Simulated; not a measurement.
# TbSbO4: from a guess to a relaxed structure

Where does this trial cell of TbSbO4 go when cell and atoms are let free?

Program: an electronic-structure code. Level of theory: DFT PBE, scalar-relativistic, plane waves, PAW; 4f electrons in the core of a trivalent norm-conserving potential. These are calculated values, not measurements.

## Step 1: Starting point

It takes space group P6/mmm (No. 191, hexagonal). The conventional cell has a = 4.565 Å, b = 4.565 Å, c = 4.975 Å, α = 90.00°, β = 90.00°, γ = 120.00°. Around Tb (site symmetry 6/mmm) lie 2 Sb at 2.49 Å. Around Sb (site symmetry 6/mmm) lie 2 Tb at 2.49 Å and 12 O at 2.80 Å. Around O (site symmetry 3m) lie 4 O at 1.87 to 2.64 Å and 3 Sb at 2.80 Å.

As a file:

```
CELL_PARAMETERS angstrom
4.56476 0.00000 0.00000
-2.28238 3.95319 0.00000
0.00000 0.00000 4.97487
ATOMIC_POSITIONS crystal
Tb 0.00000 0.00000 0.50000
Sb 0.00000 0.00000 0.00000
O 0.33333 0.66667 0.18762
O 0.66667 0.33333 0.18762
O 0.66667 0.33333 0.81238
O 0.33333 0.66667 0.81238
```

Recipe of the guess: random cell by space group and Wyckoff sites (P6/mmm, No. 191). The dimensions are guesses.

## Step 2: The guess as it stands, on a coarse mesh

Contents of input.yaml:

```yaml
crystal:
  lattice:
    - [4.56475514, 0.0, 0.0]
    - [-2.28237757, 3.95319391, 0.0]
    - [0.0, 0.0, 4.97486922]
  atoms:
    - { symbol: Tb, position: [0.0, 0.0, 0.5] }
    - { symbol: Sb, position: [0.0, 0.0, 0.0] }
    - { symbol: O, position: [0.33333333, 0.66666667, 0.18762237] }
    - { symbol: O, position: [0.66666667, 0.33333333, 0.18762237] }
    - { symbol: O, position: [0.66666667, 0.33333333, 0.81237763] }
    - { symbol: O, position: [0.33333333, 0.66666667, 0.81237763] }
basis:
  ecutwfc: 690
kpoints:
  mp_grid: { grid: [6, 6, 4] }
hamiltonian:
  xc: pbe
  pseudopotentials:
    kind: paw
    paw: { Tb: "pseudopotentials/pbe/nc/lanthanide_3plus/Tb.nc.paw" }
scf:
  occupations: { method: gaussian, width: 0.1 }
  lower_state_search: "off"
output:
  forces: true
  stress: true
  eigenvalues: true
```

Started as:

```sh
$ dft run input.yaml --threads 1 --pin off --max-ram 2560MiB --backend cpu --events-out ev --progress --plain --runs-dir out
```

Output, shortened:

```text
[...]
SCF converged after 10 iterations
Free energy (F): -9902.481183 eV
[...]
E sigma→0 (E₀):  -9902.467718 eV
Entropy (-TS):   -0.026931 eV (-4.488 meV/atom)
Fermi energy:    8.727884 eV
[...]
--- Forces (eV/Å), atoms counted from 1 ---
  atom   1  Tb     0.00000000     0.00000000     0.00000000
  atom   2  Sb    -0.00000000    -0.00000000     0.00000000
  atom   3  O      0.00000000     0.00000000     0.35751197
  atom   4  O      0.00000000    -0.00000000     0.35751197
  atom   5  O      0.00000000    -0.00000000    -0.35751197
  atom   6  O     -0.00000000     0.00000000    -0.35751197
[...]
--- Stress (GPa, compression-positive) ---
      -22.635754       0.000000       0.000000
        0.000000     -22.635754       0.000000
        0.000000       0.000000      43.305859
  P = ⅓ Tr σ = -0.6552 GPa (-6.552 kbar)
--- Band table (eV; the first three rows and the last of 21) ---
[...]
```

Wall time 7.6 s (1 thread of Arm Neoverse V1, shared host); peak memory 0.41 GiB.

The probe gives pressure -0.7 GPa, largest force 0.36 eV/Å, gap on this mesh none (metal). A guess like this is first relaxed loosely on the coarse mesh.

## Step 3: A loose first relaxation

Changes to input.yaml since step 2:

```diff
@@ -28 +28,6 @@
   eigenvalues: true
+relax:
+  adjacent_minimum: "off"
+  f_tol: 0.04
+  max_steps: 70
+  cell: { stress_tol: 0.4 }
```

Started as:

```sh
$ dft run input.yaml --threads 1 --pin off --max-ram 2560MiB --backend cpu --events-out ev --progress --plain --runs-dir out
```

Output:

```text
Warning: RAYON_NUM_THREADS=1 ignored (pool sized by the plan → 1); use --threads N
Tb: read from a norm-conserving record beside PAW files; such a site has no one-centre terms, and under a hybrid no exact exchange with its core (scaled_semilocal), whatever hamiltonian.pseudopotentials.frozen_core_exchange says
Engine: dft, aarch64-unknown-linux-gnu
Pseudopotentials: kind: paw
Pseudopotential: Tb, nc, valence charge 11, recommended cutoff 680.284656 eV (normal), <dir>
Pseudopotential: Sb, paw, valence charge 15, recommended cutoff 420 eV (normal), Sb.paw
Pseudopotential: O, paw, valence charge 6, recommended cutoff 420 eV (normal), O.paw
Functional definition: PBE
  parameter kappa = 0.804
  parameter beta = 0.06672455060314922
  exchange = pbe_x(kappa = kappa, mu = beta*pi^2/3)
  correlation = pbe_c(beta = beta)
Crystal: 6 atoms, lattice volume = 89.773 Å³
Basis set: ecut = 690 eV, 3681 PW (Γ), exchange–correlation on 80×80×90 points (8 copies of the dense FFT grid, shifted against one another)
Bands: 31, of which v1, the nominal top of the filled ones, is band 25 counted from 1 (24 counted from 0)
Symmetry: 24 space group operations
Space group: P6/mmm (ITA 191), of the structure as read, at distance tolerance 4.5e-5 Å
k-points: 21 of 144
Non-local potential: Tb, projectors of the file, l = 0: 2, l = 1: 2, l = 2: 2, l = 3: 1
Non-local potential: Sb, projectors of the file, l = 0: 2, l = 1: 2, l = 2: 2, l = 3: 2
Non-local potential: O, projectors of the file, l = 0: 2, l = 1: 2, l = 2: 1
PAW form: soft (Blöchl's): semilocal exchange-correlation on the pseudo side does not see the compensation charge
PAW one-centre angular grid: Sb, 590 points (default); XC on 64 Gauss nodes
PAW one-centre angular grid: O, 110 points (default); XC on 64 Gauss nodes
Initial density: superposition of atomic densities (chi_scale 0.1, normalization cell, long waves kept (reshape's long-wave potential 0.09 eV rms))
Initial wavefunctions: pseudopotential atomic-orbital guess
Functional: x = pbe(κ = 0.804, μ = 0.2195149727645171), c = pbe(β = 0.06672455060314922)
SCF iter   1: F=—  HF=-9904.780790 eV  |F-HF|=—  |Δ(HF+E_count)|=         —  Δρ=9.55e-2  dr2=7.23e0  ethr=3.10e-3  ⟨swp⟩=6.6  Hψ=3015  notcnv=0
preconditioner: auto → Kerker (q_TF=auto, 2.475 Å⁻¹)  [metal: Δε(μ)=0.047 eV  Ē_g=11.347 eV  σ=0.100 eV  W_gap=0.26  n_scr=20 (ndim 8)  ℏωp=24.2 eV  f_vac=0.000  D(μ)=2.42/eV (n_scr^D=20)]
SCF iter   2: F=—  HF=-9903.313833 eV  |F-HF|=—  |Δ(HF+E_count)|=    1.47e0  Δρ=4.98e-2  dr2=2.78e0  ethr=3.10e-3  ⟨swp⟩=2.8  Hψ=1566  notcnv=0  defer=24
SCF iter   3: F=—  HF=-9902.515832 eV  |F-HF|=—  |Δ(HF+E_count)|=   7.98e-1  Δρ=1.46e-2  dr2=1.88e-1  ethr=3.10e-3  ⟨swp⟩=3.4  Hψ=1404  notcnv=0  defer=23
SCF iter   4: F=—  HF=-9902.487718 eV  |F-HF|=—  |Δ(HF+E_count)|=   2.81e-2  Δρ=5.19e-3  dr2=4.03e-2  ethr=3.77e-4  ⟨swp⟩=2.8  Hψ=1180  notcnv=0  defer=24
SCF iter   5: F=—  HF=-9902.481096 eV  |F-HF|=—  |Δ(HF+E_count)|=   6.62e-3  Δρ=1.36e-3  dr2=3.69e-3  ethr=8.07e-5  ⟨swp⟩=2.3  Hψ=895  notcnv=0  defer=24
SCF iter   6: F=—  HF=-9902.481148 eV  |F-HF|=—  |Δ(HF+E_count)|=   5.12e-5  Δρ=5.97e-4  dr2=5.59e-4  ethr=7.37e-6  ⟨swp⟩=2.2  Hψ=895  notcnv=0  defer=24
SCF iter   7: F=—  HF=-9902.481171 eV  |F-HF|=—  |Δ(HF+E_count)|=   2.31e-5  Δρ=2.09e-4  dr2=4.59e-5  ethr=1.12e-6  ⟨swp⟩=2.2  Hψ=962  notcnv=0  defer=24
SCF iter   8: F=—  HF=-9902.481183 eV  |F-HF|=—  |Δ(HF+E_count)|=   1.20e-5  Δρ=7.16e-5  dr2=4.81e-6  ethr=9.18e-8  ⟨swp⟩=2.4  Hψ=1005  notcnv=0  defer=24
SCF iter   9: F=—  HF=-9902.481183 eV  |F-HF|=—  |Δ(HF+E_count)|=   5.75e-7  Δρ=1.27e-5  dr2=1.43e-7  ethr=9.62e-9  ⟨swp⟩=2.2  Hψ=926  notcnv=0  defer=24
SCF iter  10: F=-9902.481183 eV  HF=-9902.481183 eV  |F-HF|=1.76e-9  |Δ(HF+E_count)|=   4.53e-8  Δρ=2.68e-6  dr2=5.79e-9  ethr=2.00e-10  ⟨swp⟩=10.3  Hψ=3203  notcnv=0
SCF 1 converged in 10 iterations: F = -9902.481183 eV  dr2 = 5.79e-9
relax step   1: F+E_penalty+E_count = -9902.48118322 eV  Δ(F+E_penalty+E_count) = +0.000e0 eV  max|allowed force component| = 3.575e-1 eV/Å  Δτ_max = 0.0000 Å  P = -0.655 GPa  Ω = 89.773 Å³  (10 SCF iters, dr2 threshold 1.00e-7 eV, accepted)
Crystal: 6 atoms, lattice volume = 88.157 Å³
Basis set: ecut = 690 eV, 3647 PW (Γ), exchange–correlation on 80×80×90 points (8 copies of the dense FFT grid, shifted against one another)
Initial density: handed on by an earlier stage of this run
Initial wavefunctions: those handed on with the density
iter 1 solved again at ethr=6.65e-4 eV; its pass at ethr=3.10e-3 eV (dr2=3.32e-1 eV) is discarded
SCF iter   1: F=—  HF=-9904.156651 eV  |F-HF|=—  |Δ(HF+E_count)|=         —  Δρ=2.25e-2  dr2=3.35e-1  ethr=6.65e-4  ⟨swp⟩=1.6  Hψ=4064  notcnv=0
preconditioner: auto → Kerker (q_TF=auto, 2.482 Å⁻¹)  [metal: Δε(μ)=0.053 eV  Ē_g=11.481 eV  σ=0.100 eV  W_gap=0.28  n_scr=22 (ndim 8)  ℏωp=24.4 eV  f_vac=0.000  D(μ)=6.48/eV (n_scr^D=72)]
SCF iter   2: F=—  HF=-9904.102613 eV  |F-HF|=—  |Δ(HF+E_count)|=   5.40e-2  Δρ=9.54e-3  dr2=7.23e-2  ethr=6.65e-4  ⟨swp⟩=2.0  Hψ=690  notcnv=0
SCF iter   3: F=—  HF=-9904.087441 eV  |F-HF|=—  |Δ(HF+E_count)|=   1.52e-2  Δρ=1.32e-3  dr2=1.57e-3  ethr=1.45e-4  ⟨swp⟩=2.7  Hψ=876  notcnv=0
SCF iter   4: F=—  HF=-9904.087221 eV  |F-HF|=—  |Δ(HF+E_count)|=   2.20e-4  Δρ=2.85e-4  dr2=6.15e-5  ethr=3.14e-6  ⟨swp⟩=2.6  Hψ=1127  notcnv=0  defer=1
SCF iter   5: F=—  HF=-9904.087165 eV  |F-HF|=—  |Δ(HF+E_count)|=   5.57e-5  Δρ=1.10e-4  dr2=1.24e-5  ethr=1.23e-7  ⟨swp⟩=2.4  Hψ=1028  notcnv=0  defer=1
SCF iter   6: F=-9904.087168 eV  HF=-9904.087168 eV  |F-HF|=8.66e-8  |Δ(HF+E_count)|=   2.48e-6  Δρ=2.50e-5  dr2=2.96e-7  ethr=1.20e-9  ⟨swp⟩=6.9  Hψ=3549  notcnv=0
SCF 2 converged in 6 iterations: F = -9904.087168 eV  dr2 = 2.96e-7
relax step   2: F+E_penalty+E_count = -9904.08716803 eV  Δ(F+E_penalty+E_count) = -1.606e0 eV  max|allowed force component| = 8.711e-1 eV/Å  Δτ_max = 0.0189 Å  P = -4.861 GPa  Ω = 88.157 Å³  energy of the carried Pulay correction = +6.577e-5 eV  (6 SCF iters, dr2 threshold 6.00e-7 eV, accepted)
Crystal: 6 atoms, lattice volume = 82.217 Å³
Basis set: ecut = 690 eV, 3389 PW (Γ), exchange–correlation on 80×80×90 points (8 copies of the dense FFT grid, shifted against one another)
iter 1 solved again at ethr=2.03e-3 eV; its pass at ethr=3.10e-3 eV (dr2=1.02e0 eV) is discarded
SCF iter   1: F=—  HF=-9906.316269 eV  |F-HF|=—  |Δ(HF+E_count)|=         —  Δρ=5.54e-2  dr2=1.02e0  ethr=2.03e-3  ⟨swp⟩=1.2  Hψ=3974  notcnv=0
preconditioner: auto → Kerker (q_TF=auto, 2.511 Å⁻¹)  [metal: Δε(μ)=0.027 eV  Ē_g=11.826 eV  σ=0.100 eV  W_gap=0.15  n_scr=22 (ndim 8)  ℏωp=25.2 eV  f_vac=0.000  D(μ)=5.26/eV (n_scr^D=52)]
SCF iter   2: F=—  HF=-9906.148992 eV  |F-HF|=—  |Δ(HF+E_count)|=   1.67e-1  Δρ=2.35e-2  dr2=2.52e-1  ethr=2.03e-3  ⟨swp⟩=2.0  Hψ=733  notcnv=0
SCF iter   3: F=—  HF=-9906.090010 eV  |F-HF|=—  |Δ(HF+E_count)|=   5.90e-2  Δρ=3.83e-3  dr2=8.08e-3  ethr=5.03e-4  ⟨swp⟩=2.2  Hψ=1023  notcnv=0  defer=7
SCF iter   4: F=—  HF=-9906.088578 eV  |F-HF|=—  |Δ(HF+E_count)|=   1.43e-3  Δρ=9.48e-4  dr2=1.35e-3  ethr=1.62e-5  ⟨swp⟩=2.6  Hψ=1097  notcnv=0  defer=8
SCF iter   5: F=—  HF=-9906.088389 eV  |F-HF|=—  |Δ(HF+E_count)|=   1.89e-4  Δρ=3.67e-4  dr2=2.36e-4  ethr=2.69e-6  ⟨swp⟩=2.5  Hψ=949  notcnv=0  defer=8
SCF iter   6: F=—  HF=-9906.088543 eV  |F-HF|=—  |Δ(HF+E_count)|=   1.54e-4  Δρ=1.79e-4  dr2=4.22e-5  ethr=4.71e-7  ⟨swp⟩=2.1  Hψ=853  notcnv=0  defer=8
SCF iter   7: F=—  HF=-9906.088541 eV  |F-HF|=—  |Δ(HF+E_count)|=   1.97e-6  Δρ=3.52e-5  dr2=1.85e-6  ethr=8.45e-8  ⟨swp⟩=2.2  Hψ=875  notcnv=0  defer=8
SCF iter   8: F=-9906.088541 eV  HF=-9906.088541 eV  |F-HF|=1.61e-8  |Δ(HF+E_count)|=   8.41e-8  Δρ=9.12e-6  dr2=7.16e-8  ethr=1.20e-9  ⟨swp⟩=9.6  Hψ=3185  notcnv=0
SCF 3 converged in 8 iterations: F = -9906.088541 eV  dr2 = 7.16e-8
relax step   3: F+E_penalty+E_count = -9906.08854083 eV  Δ(F+E_penalty+E_count) = -2.001e0 eV  max|allowed force component| = 1.557e0 eV/Å  Δτ_max = 0.0906 Å  P = -6.779 GPa  Ω = 82.217 Å³  energy of the carried Pulay correction = +3.182e-4 eV  (8 SCF iters, dr2 threshold 6.00e-7 eV, accepted)
[... 12 lines left out ...]
relax step   4: F+E_penalty+E_count = -9908.47117272 eV  Δ(F+E_penalty+E_count) = -2.383e0 eV  max|allowed force component| = 1.209e0 eV/Å  Δτ_max = 0.1392 Å  P = -5.017 GPa  Ω = 75.866 Å³  energy of the carried Pulay correction = +6.081e-4 eV  (7 SCF iters, dr2 threshold 6.00e-7 eV, accepted)
[... 12 lines left out ...]
relax step   5: F+E_penalty+E_count = -9909.67171246 eV  Δ(F+E_penalty+E_count) = -1.201e0 eV  max|allowed force component| = 2.139e-2 eV/Å  Δτ_max = 0.1213 Å  P = +5.372 GPa  Ω = 69.991 Å³  energy of the carried Pulay correction = +8.970e-4 eV  (7 SCF iters, dr2 threshold 6.00e-7 eV, accepted)
[... 11 lines left out ...]
relax step   6: F+E_penalty+E_count = -9909.76482823 eV  Δ(F+E_penalty+E_count) = -9.312e-2 eV  max|allowed force component| = 2.732e-1 eV/Å  Δτ_max = 0.0329 Å  P = +0.780 GPa  Ω = 72.375 Å³  energy of the carried Pulay correction = +7.772e-4 eV  (6 SCF iters, dr2 threshold 6.00e-7 eV, accepted)
[... 11 lines left out ...]
relax step   7: F+E_penalty+E_count = -9909.80418860 eV  Δ(F+E_penalty+E_count) = -3.936e-2 eV  max|allowed force component| = 3.072e-2 eV/Å  Δτ_max = 0.0218 Å  P = +1.154 GPa  Ω = 72.330 Å³  energy of the carried Pulay correction = +7.794e-4 eV  (6 SCF iters, dr2 threshold 6.00e-7 eV, accepted)
[... 12 lines left out ...]
relax step   8: F+E_penalty+E_count = -9909.80905812 eV  Δ(F+E_penalty+E_count) = -4.870e-3 eV  max|allowed force component| = 5.425e-3 eV/Å  Δτ_max = 0.0013 Å  P = -0.181 GPa  Ω = 72.934 Å³  energy of the carried Pulay correction = +7.497e-4 eV  (6 SCF iters, dr2 threshold 6.00e-7 eV, accepted)
Basis set: ecut = 690 eV, 2941 PW (Γ), exchange–correlation on 72×72×108 points (8 copies of the dense FFT grid, shifted against one another)
Initial wavefunctions: pseudopotential atomic-orbital guess (no wavefunctions were taken with the density)
iter 1 solved again at ethr=9.41e-8 eV; its pass at ethr=3.10e-3 eV (dr2=4.70e-5 eV) is discarded
SCF iter   1: F=—  HF=-9909.817702 eV  |F-HF|=—  |Δ(HF+E_count)|=         —  Δρ=6.85e-4  dr2=2.71e-5  ethr=9.41e-8  ⟨swp⟩=4.3  Hψ=4757  notcnv=0
preconditioner: auto → Kerker (q_TF=auto, 2.562 Å⁻¹)  [metal: Δε(μ)=0.046 eV  Ē_g=16.796 eV  σ=0.100 eV  W_gap=0.24  n_scr=22 (ndim 8)  ℏωp=30.1 eV  f_vac=0.000  D(μ)=3.32/eV (n_scr^D=34)]
SCF iter   2: F=—  HF=-9909.817931 eV  |F-HF|=—  |Δ(HF+E_count)|=   2.29e-4  Δρ=3.61e-4  dr2=7.68e-6  ethr=5.42e-8  ⟨swp⟩=2.0  Hψ=711  notcnv=0
SCF iter   3: F=—  HF=-9909.818013 eV  |F-HF|=—  |Δ(HF+E_count)|=   8.20e-5  Δρ=7.57e-6  dr2=2.23e-8  ethr=1.54e-8  ⟨swp⟩=2.0  Hψ=1021  notcnv=0
SCF iter   4: F=—  HF=-9909.818024 eV  |F-HF|=—  |Δ(HF+E_count)|=   1.08e-5  Δρ=1.15e-6  dr2=2.15e-9  ethr=4.46e-11  ⟨swp⟩=2.8  Hψ=1203  notcnv=0
iter 5 did not close the SCF: its close was put off for the readings that it lacked (scf_convergence_deferred on its scf_iter line)
SCF iter   5: F=-9909.818024 eV  HF=-9909.818024 eV  |F-HF|=3.11e-10  |Δ(HF+E_count)|=  2.02e-10  Δρ=4.62e-7  dr2=4.10e-10  ethr=4.29e-12  ⟨swp⟩=3.1  Hψ=1263  notcnv=0
SCF iter   6: F=-9909.818024 eV  HF=-9909.818024 eV  |F-HF|=3.09e-11  |Δ(HF+E_count)|=  7.09e-11  Δρ=1.67e-7  dr2=4.61e-11  ethr=1.00e-12  ⟨swp⟩=4.1  Hψ=2818  notcnv=0
SCF 9 converged in 6 iterations: F = -9909.818024 eV  dr2 = 4.61e-11
relax step   9: F+E_penalty+E_count = -9909.81802399 eV  Δ(F+E_penalty+E_count) = -8.966e-3 eV  max|allowed force component| = 5.117e-3 eV/Å  Δτ_max = 0.0000 Å  P = -0.007 GPa  Ω = 72.934 Å³  stress off target by 3.83e-1 GPa  SCF on the basis re-selected at this cell (its energy is not comparable with the rows above)  (6 SCF iters)
basis re-selected at this cell: Δ(F+E_penalty+E_count) = -8.966e-3 eV, ΔP = +0.174 GPa vs the last step (what re-selecting the basis moved, of the pressure what is left beyond the Pulay correction that the steps carried, after the strain that the cell walked since its last selection, with what the two solves' SCF thresholds leave and, on support functions, any second-order correction that the steps lacked; it is no measure of the basis error at this ecutwfc). The dense FFT grid was sized anew with the basis: this SCF ran on 36×36×54 points, the steps before it on 40×40×45, so part of this shift can come from that change (see relax.cell in the input reference). This SCF's stress stands 3.83e-1 GPa from its target on what of the cell is left free (relax.cell.stress_tol is 4.00e-1 GPa) and its largest allowed force component is 5.12e-3 eV/Å (relax.f_tol is 4.00e-2 eV/Å): within both
SCF converged after 6 iterations
Free energy (F): -9909.818024 eV
Harris-Foulkes:  -9909.818024 eV  (|F-HF|=3.09e-11)
Internal energy: -9909.801445 eV  (E = F + TS)
E sigma→0 (E₀):  -9909.809734 eV
Entropy (-TS):   -0.016579 eV (-2.763 meV/atom)
Fermi energy:    11.732413 eV
--- Per-component energies (eV) ---
  E_band       = -155.878488
  E_kinetic    = 1174.991627
  E_local      = -2667.396715  (includes V_loc(G=0)·N_el)
  E_nonlocal   = 585.399529
  E_hartree    = 1023.254174
  E_xc         = -726.156645
  E_vxc        = -669.042371  (∫ρ·V_xc dr)
  E_paw        = -5200.173344  (= ΣΔE_a)
  E_vpaw       = -626.339990  (= ΣTr[D̂ρ^β])
  E_aug_tail   = 0.001044  (compensation charges beyond the density's cutoff)
  E_ewald      = -4099.721114
  E_smearing   = -0.016579  (= −TS)
  E_closure    = -0.000000  (closes the sum)
  Σ components = -9909.818024   (vs F -9909.818024, Δ=0.00e0)
--- Forces (eV/Å), atoms counted from 1 ---
  atom   1  Tb     0.00000000    -0.00000000     0.00000000
  atom   2  Sb    -0.00000000     0.00000000     0.00000000
  atom   3  O     -0.00000000    -0.00000000     0.00511730
  atom   4  O      0.00000000     0.00000000     0.00511730
  atom   5  O      0.00000000     0.00000000    -0.00511730
  atom   6  O     -0.00000000    -0.00000000    -0.00511730
  max |Σ_I F_I| component: 3.70e-17 eV/Å
--- Stress (GPa, compression-positive) ---
       -0.201776      -0.000000       0.000000
       -0.000000      -0.201776       0.000000
        0.000000       0.000000       0.383120
  P = ⅓ Tr σ = -0.0068 GPa (-0.068 kbar)
--- Band table (eV; the first three rows and the last of 21) ---
  k-point 0: bands = ["-33.6101", "-18.0819", "-18.0267", "-18.0267", "-18.0102", "-18.0102", "-10.8844", "-10.0625", "-10.0625", "-7.6526", "-6.4444", "-3.7643", "-3.5092", "2.0971", "6.9536", "6.9536", "7.6884", "7.6884", "8.4502", "8.4658", "9.8325", "10.0709", "10.0709", "10.0943", "10.0943", "11.2373", "13.6227", "14.2185", "16.1567", "16.1567", "16.3980"]
  k-point 1: bands = ["-33.6100", "-18.0855", "-18.0267", "-18.0267", "-18.0103", "-18.0103", "-10.8983", "-10.0619", "-10.0619", "-7.5046", "-6.5872", "-3.7309", "-3.5454", "2.3110", "7.0081", "7.0081", "7.1828", "7.6172", "7.6172", "9.5371", "9.5371", "9.5466", "10.0182", "10.7073", "10.7073", "11.0172", "12.3939", "15.7078", "16.1058", "16.1058", "16.4878"]
  k-point 2: bands = ["-33.6098", "-18.0891", "-18.0267", "-18.0267", "-18.0103", "-18.0103", "-10.9117", "-10.0613", "-10.0613", "-7.2851", "-6.8016", "-3.6703", "-3.6087", "2.5640", "6.4974", "7.0786", "7.0786", "7.5301", "7.5301", "9.3284", "9.3284", "10.2604", "10.4093", "10.5923", "10.9990", "10.9990", "11.4702", "16.0507", "16.0507", "16.5805", "16.5805"]
  k-point 20: bands = ["-33.5833", "-18.0777", "-18.0202", "-18.0202", "-18.0172", "-18.0172", "-10.4982", "-10.4772", "-10.4772", "-5.7062", "-5.7062", "-5.3362", "-5.3362", "2.4744", "5.0100", "7.6822", "7.6822", "8.6850", "8.6850", "8.7493", "8.9649", "8.9649", "9.6525", "9.6525", "12.2264", "12.6489", "12.6661", "15.2289", "15.2289", "17.8013", "17.8013"]
--- Relaxed structure (8 steps of the walk, 8 accepted, 1 SCFs on fresh bases) ---
  F+E_penalty+E_count = -9909.81802399 eV   max|allowed force component| = 5.117e-3 eV/Å   (the final SCF, on the basis selected at the relaxed cell)
  cell:  # Å, volume = 72.9337 Å³
    - [3.7503654173444536, -2.822743942809739e-35, -1.2107635962536519e-33]
    - [-1.8751827086722268, 3.247911724894926, 2.6531086872150647e-34]
    - [-6.062764992718708e-34, -4.279598818389676e-34, 5.987570672491242]
  atoms:
    - { symbol: Tb, position: [1.1008431171242696e-33, 1.3211463033502268e-34, 0.5] }
    - { symbol: Sb, position: [-3.859636474946916e-34, 3.3663010802393743e-35, 4.64929736310886e-19] }
    - { symbol: O, position: [0.3333333333333333, 0.6666666666666666, 0.2568858094757764] }
    - { symbol: O, position: [0.6666666666666667, 0.3333333333333333, 0.2568858094757764] }
    - { symbol: O, position: [0.6666666666666667, 0.3333333333333333, 0.7431141905242238] }
    - { symbol: O, position: [0.3333333333333333, 0.6666666666666666, 0.7431141905242238] }
```

Run time: 67 s. Hardware: 1 thread of Arm Neoverse V1, shared host; peak memory 0.43 GiB.

Relaxation path:

| step | energy from step 1 (eV/cell) | largest force component (eV/Å) | pressure (GPa) | volume (Å³) |
| --- | --- | --- | --- | --- |
| 1 | 0.0000 | 0.3575 | -0.66 | 89.77 |
| 2 | -1.6060 | 0.8711 | -4.86 | 88.16 |
| 3 | -3.6074 | 1.5574 | -6.78 | 82.22 |
| 4 | -5.9900 | 1.2086 | -5.02 | 75.87 |
| 5 | -7.1905 | 0.0214 | 5.37 | 69.99 |
| 6 | -7.2836 | 0.2732 | 0.78 | 72.38 |
| 7 | -7.3230 | 0.0307 | 1.15 | 72.33 |
| 8 | -7.3279 | 0.0054 | -0.18 | 72.93 |
| 9 | -7.3368 | 0.0051 | -0.01 | 72.93 |

Step 1 is the start. Step 9 repeats the geometry before it on a plane-wave basis chosen anew for that cell, so its energy need not be comparable with the rows above.

|  | before | after | change |
| --- | --- | --- | --- |
| a (Å) | 4.565 | 3.750 | -17.8 % |
| b (Å) | 4.565 | 3.750 | -17.8 % |
| c (Å) | 4.975 | 5.988 | +20.4 % |
| volume (Å³/atom) | 14.96 | 12.16 | -18.8 % |
| shortest distance (Å) | 1.867 | 2.165 | +16.0 % |
| space group (0.01 Å) | P6/mmm | P6/mmm | same |

The run keeps the 24 symmetry operations of the start, so it could not have lowered the symmetry.

(Part 1 of 2 ends here.)
